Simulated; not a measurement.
# C₄H₇Al, SMILES C#[C][Al]([CH3])[CH3]: energies of removing a hydrogen

Program: the Python package of the program (0.2.0).

The cells in order, each with its output:

```python
import dft

BASIS = 'def2-TZVP'
XC = 'pbe0'
```

```python
def energy_of(molecule, charge=0, unpaired=0):
    calc = molecule.calculation().basis(gaussian=BASIS).functional(XC)
    if charge:
        calc = calc.charge(charge)
    if unpaired:
        calc = calc.spin('collinear', total=unpaired)
    report = calc.run().report
    if report['published_state_doubts']:
        print('  doubts:', report['published_state_doubts'])
    return report['free_energy_ev']
```

```python
def without(molecule, index):
    rest = dft.Crystal.molecule()
    for i, site in enumerate(molecule.cartesian_sites):
        if i != index:
            rest = rest.atom(site.symbol, site.position_ang)
    return rest
```

```python
geometry_ang = [
    ('C', [-0.4875, 2.9814, 0.5592]),
    ('C', [-0.3361, 1.8547, 0.3343]),
    ('Al', [-0.0375, -0.0217, -0.0203]),
    ('C', [-0.7588, -1.3961, 1.1565]),
    ('C', [1.162, -0.5785, -1.5417]),
    ('H', [-0.7149, 4.0684, 0.7325]),
    ('H', [-0.0083, -2.0098, 1.6413]),
    ('H', [-1.4425, -2.0488, 0.5403]),
    ('H', [-1.4385, -0.8954, 1.9863]),
    ('H', [2.1761, -0.1421, -1.3607]),
    ('H', [0.7177, -0.1969, -2.4536]),
    ('H', [1.2453, -1.6702, -1.5401]),
]
molecule = dft.Crystal.molecule()
for symbol, xyz in geometry_ang:
    molecule = molecule.atom(symbol, xyz)
```

```python
whole = energy_of(molecule, 0)
hydrogen = energy_of(dft.Crystal.molecule().atom('H', (0, 0, 0)), 0, 1)
print(f'E(molecule) = {whole:.5f} eV, E(H) = {hydrogen:.5f} eV')
for index in [5, 11]:
    radical = energy_of(without(molecule, index), 0, 1)
    print(f'H{index}: homolysis {96.485332 * (radical + hydrogen - whole):.1f} kJ/mol')
    anion = energy_of(without(molecule, index), -1)
    print(f'H{index}: loss of a proton {96.485332 * (anion - whole):.1f} kJ/mol')
```

    E(molecule) = -10850.77586 eV, E(H) = -13.63389 eV
    H5: homolysis 556.7 kJ/mol
    H5: loss of a proton 1615.4 kJ/mol
    H11: homolysis 474.7 kJ/mol
    H11: loss of a proton 1734.6 kJ/mol

Total energies depend on the basis set; only differences at equal settings carry meaning. The geometry is a force-field or estimated start, not a minimum of this method, and the basis set is short of its limit. All parts are taken at fixed geometry, without zero-point energy. Anions want diffuse functions, which this basis lacks. Run time: 57 s on 1 thread of Arm Neoverse V1, with other jobs on the host, peak memory 0.58 GiB.
